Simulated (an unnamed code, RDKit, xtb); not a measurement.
# C4H7ClOS: which of the isomers drawn lies lowest?, part 2 of 2

Which of a sample of isomers of C4H7ClOS is the most stable in the gas at 298.15 K, and what are its properties? The sample is small against all isomers, and the most stable one of this formula need not be in it.

xtb, the unnamed code and PySCF; isolated molecules. Earlier steps stand in the parts before.

## (10) c158d at MP2/def2-TZVPP

input.yaml reads:

```yaml
basis:
  gaussian:
    orbitals: def2-TZVPP
crystal:
  periodic: [false, false, false]
  atoms:
    - {symbol: C, position_ang: [0.399495, -1.315219, 2.335180]}
    - {symbol: C, position_ang: [0.205637, -0.283917, 1.260354]}
    - {symbol: C, position_ang: [-1.478732, 0.596040, -0.186735]}
    - {symbol: C, position_ang: [-2.932956, 0.325777, -0.483828]}
    - {symbol: Cl, position_ang: [-3.184979, -1.315775, -1.185013]}
    - {symbol: O, position_ang: [-1.065788, -0.285635, 0.853906]}
    - {symbol: S, position_ang: [1.378375, 0.702952, 0.672991]}
    - {symbol: H, position_ang: [-0.261403, -1.087995, 3.188282]}
    - {symbol: H, position_ang: [0.100483, -2.305005, 1.952219]}
    - {symbol: H, position_ang: [1.442367, -1.339111, 2.667798]}
    - {symbol: H, position_ang: [-1.341739, 1.640938, 0.142547]}
    - {symbol: H, position_ang: [-0.843479, 0.445605, -1.073395]}
    - {symbol: H, position_ang: [-3.304215, 1.057382, -1.214022]}
    - {symbol: H, position_ang: [-3.540072, 0.387918, 0.429440]}
correlation:
  method: mp2
  frozen_orbitals: {H: 0, C: 1, O: 1, S: 5, Cl: 5}
```

The run is started by

```
$ dft run input.yaml --threads 4 --pin off --max-ram 7830MiB --events-out events.jsonl --progress --plain --runs-dir runs
```

Log:

```text
Warning: RAYON_NUM_THREADS=4 ignored (pool sized by the plan → 4); use --threads N
Functional definition: HF
  name "HF"
  exchange = exact_x
  correlation = 0
2005 factors; integrals over basis functions are off by at most 9.5e-4 eV
mean field evaluation 1: about -29589.6798 eV, gradient 3.4e1 eV
mean field evaluation 2: about -29590.0977 eV, gradient 3.5e1 eV
mean field evaluation 4: about -29593.4804 eV, gradient 5.5e0 eV
mean field evaluation 8: about -29593.5661 eV, gradient 3.7e-1 eV
mean field evaluation 16: about -29593.5670 eV, gradient 1.6e-6 eV
mean field -29593.56697100 eV, -1087.5435269442 hartree, gradient 1.6e-6 eV, S^2 0.000000; 0 other end points of the search recorded, 0 dependent functions left out
15 core orbitals not correlated: weight in the atoms' cores, before any rotation towards them, 1.000 or more for the frozen orbitals, at most 0.000 for the correlated occupied ones
reference -29593.56697100 eV, -1087.5435269442 hartree; 21, 21 occupied and 301, 301 virtual orbitals, 2005 factors
second order -34.48920060 eV of doubles, -0.00000000 eV of singles
Total energy: -29628.05617160 eV, -1088.8109816886 hartree
```

Wall time 9 s (4 threads of Arm Neoverse V2, shared host); peak memory 1.1 GiB.

## (11) c152b at CCSD(T)/def2-SVP

input.yaml reads:

```yaml
crystal:
  periodic: [false, false, false]
  atoms:
    - {symbol: C, position_ang: [2.288597, 1.036972, 2.355668]}
    - {symbol: C, position_ang: [1.220070, -0.026955, 2.239832]}
    - {symbol: C, position_ang: [-0.321049, -0.749775, 0.560142]}
    - {symbol: C, position_ang: [-0.796851, -0.434941, -0.837896]}
    - {symbol: Cl, position_ang: [0.563699, -0.430266, -2.026405]}
    - {symbol: O, position_ang: [0.613656, 0.103773, 0.943778]}
    - {symbol: S, position_ang: [-0.950517, -1.970510, 1.457237]}
    - {symbol: H, position_ang: [1.854916, 2.043815, 2.259265]}
    - {symbol: H, position_ang: [3.051299, 0.911926, 1.572478]}
    - {symbol: H, position_ang: [2.781214, 0.963911, 3.337165]}
    - {symbol: H, position_ang: [0.433039, 0.074757, 3.004863]}
    - {symbol: H, position_ang: [1.625462, -1.047604, 2.331236]}
    - {symbol: H, position_ang: [-1.244048, 0.570266, -0.857144]}
    - {symbol: H, position_ang: [-1.529014, -1.181116, -1.158766]}
basis:
  gaussian:
    orbitals: def2-SVP
correlation:
  method: ccsd_t
  frozen_orbitals: {H: 0, C: 1, O: 1, S: 5, Cl: 5}
```

The run is started by

```
$ dft run input.yaml --threads 4 --pin off --max-ram 7830MiB --events-out events.jsonl --progress --plain --runs-dir runs
```

Log (excerpt; [...] marks lines left out):

```text
Warning: RAYON_NUM_THREADS=4 ignored (pool sized by the plan → 4); use --threads N
[... 2 set-up lines as earlier in the session ...]
[...]
1400 factors; integrals over basis functions are off by at most 1.3e-3 eV
[...]
mean field -29578.17225435 eV, -1086.9777815423 hartree, gradient 1.8e-6 eV, S^2 0.000000; 0 other end points of the search recorded, 0 dependent functions left out
15 core orbitals not correlated: weight in the atoms' cores, before any rotation towards them, 1.000 or more for the frozen orbitals, at most 0.000 for the correlated occupied ones
reference -29578.17225435 eV, -1086.9777815423 hartree; 21, 21 occupied and 105, 105 virtual orbitals, 1400 factors
second order -27.21992482 eV of doubles, -0.00000000 eV of singles
cycle   1  -28.06903790 eV  change   -8.5e-1 eV  update   1.3e-1
[...]
cycle  10  -29.01972834 eV  change    9.8e-6 eV  update   2.7e-5
perturbative correction -0.97449953 eV, -0.0358121972 hartree
Total energy: -29608.16648222 eV, -1088.0800490856 hartree
```

Run time: 26 s. Hardware: 4 threads of Arm Neoverse V2, shared host; peak memory 1.1 GiB.

For c777d the log finds that unrestricted Hartree-Fock orbitals lie lower, a sign to watch the closed-shell reference there.

## (12) The ranking

Energies in kcal/mol from c158d; G adds the thermal terms to the CCSD(T)/def2-SVP + MP2/def2-TZVPP - MP2/def2-SVP energy. The columns left of the relaxed level are at the tight-binding geometries.

```
label       SMILES     spin  GFN2-xTB  HF/STO-3G  r2SCAN-D4/def2-SVP  B3LYP-D3(BJ)/def2-SVP  HF/def2-SVP  MP2/def2-SVP  CCSD(T)/def2-SVP + MP2/def2-TZVPP - MP2/def2-SVP    G  share at equilibrium     T1
c158d  CC(=S)OCCCl  singlet       0.0        0.0                 0.0                    0.0          0.0           0.0                                               0.0  0.0                99.2 %  0.015
c152b  CCOC(=S)CCl  singlet       0.9        0.1                 2.5                    1.9          3.2           1.4                                               2.1  2.8                 0.8 %  0.014
c777d  OCCC(=S)CCl  singlet      13.9       18.8                12.8                   11.6         12.4           8.2                                               8.1  9.0               < 0.1 %  0.013
```

Lowest found: c158d, `CC(=S)OCCCl`, a singlet. Bond lengths: C1–C2 1.502 Å, C3–C4 1.509 Å, C4–Cl5 1.803 Å, C2–O6 1.335 Å, C3–O6 1.425 Å, C2–S7 1.641 Å, C1–H8 1.103 Å, C1–H9 1.103 Å, C1–H10 1.095 Å, C3–H11 1.104 Å, C3–H12 1.101 Å, C4–H13 1.098 Å, C4–H14 1.098 Å. Some angles: C1–C2–O6 109.9°, C1–C2–S7 125.2°, O6–C2–S7 124.9°, C3–C4–Cl5 112.0°, C4–C3–O6 108.2°, C2–O6–C3 119.8°, C2–C1–H8 109.6°, C2–C1–H9 109.4°, C2–C1–H10 110.8°, C3–C4–H13 109.7°.

```xyz
14

C     0.3995   -1.3152    2.3352
C     0.2056   -0.2839    1.2604
C    -1.4787    0.5960   -0.1867
C    -2.9330    0.3258   -0.4838
Cl   -3.1850   -1.3158   -1.1850
O    -1.0658   -0.2856    0.8539
S     1.3784    0.7030    0.6730
H    -0.2614   -1.0880    3.1883
H     0.1005   -2.3050    1.9522
H     1.4424   -1.3391    2.6678
H    -1.3417    1.6409    0.1425
H    -0.8435    0.4456   -1.0734
H    -3.3042    1.0574   -1.2140
H    -3.5401    0.3879    0.4294
```

## (13) Summary of results

What follows sums up all 2 parts.

| quantity | value |
| --- | --- |
| lowest structure found | CC(=S)OCCCl, singlet |
| next finalist | CCOC(=S)CCl, singlet, 2.8 kcal/mol higher in G |
| share at equilibrium, among the finalists | 99.2 % |
| funnel | 28 starts, 28 minima at GFN2-xTB, 18 screening runs, 3 relaxed, 3 ranked |

What this shows: The lowest structure found is `CC(=S)OCCCl`. The margin, 2.8 kcal/mol, is modest. GFN2-xTB, HF/STO-3G, r2SCAN-D4/def2-SVP, B3LYP-D3(BJ)/def2-SVP, HF/def2-SVP and MP2/def2-SVP already put its bonding pattern lowest among the structures in one piece. 10 minima inside the window were never screened. Lowest found is not proven lowest: the search is finite, and each finalist counts with one conformer. Only 9 drawn patterns were tried, so whole families of isomers are missing, and the result ranks this sample alone. The lowest isomer need not be the one that is made and kept in a bottle, which depends on barriers.
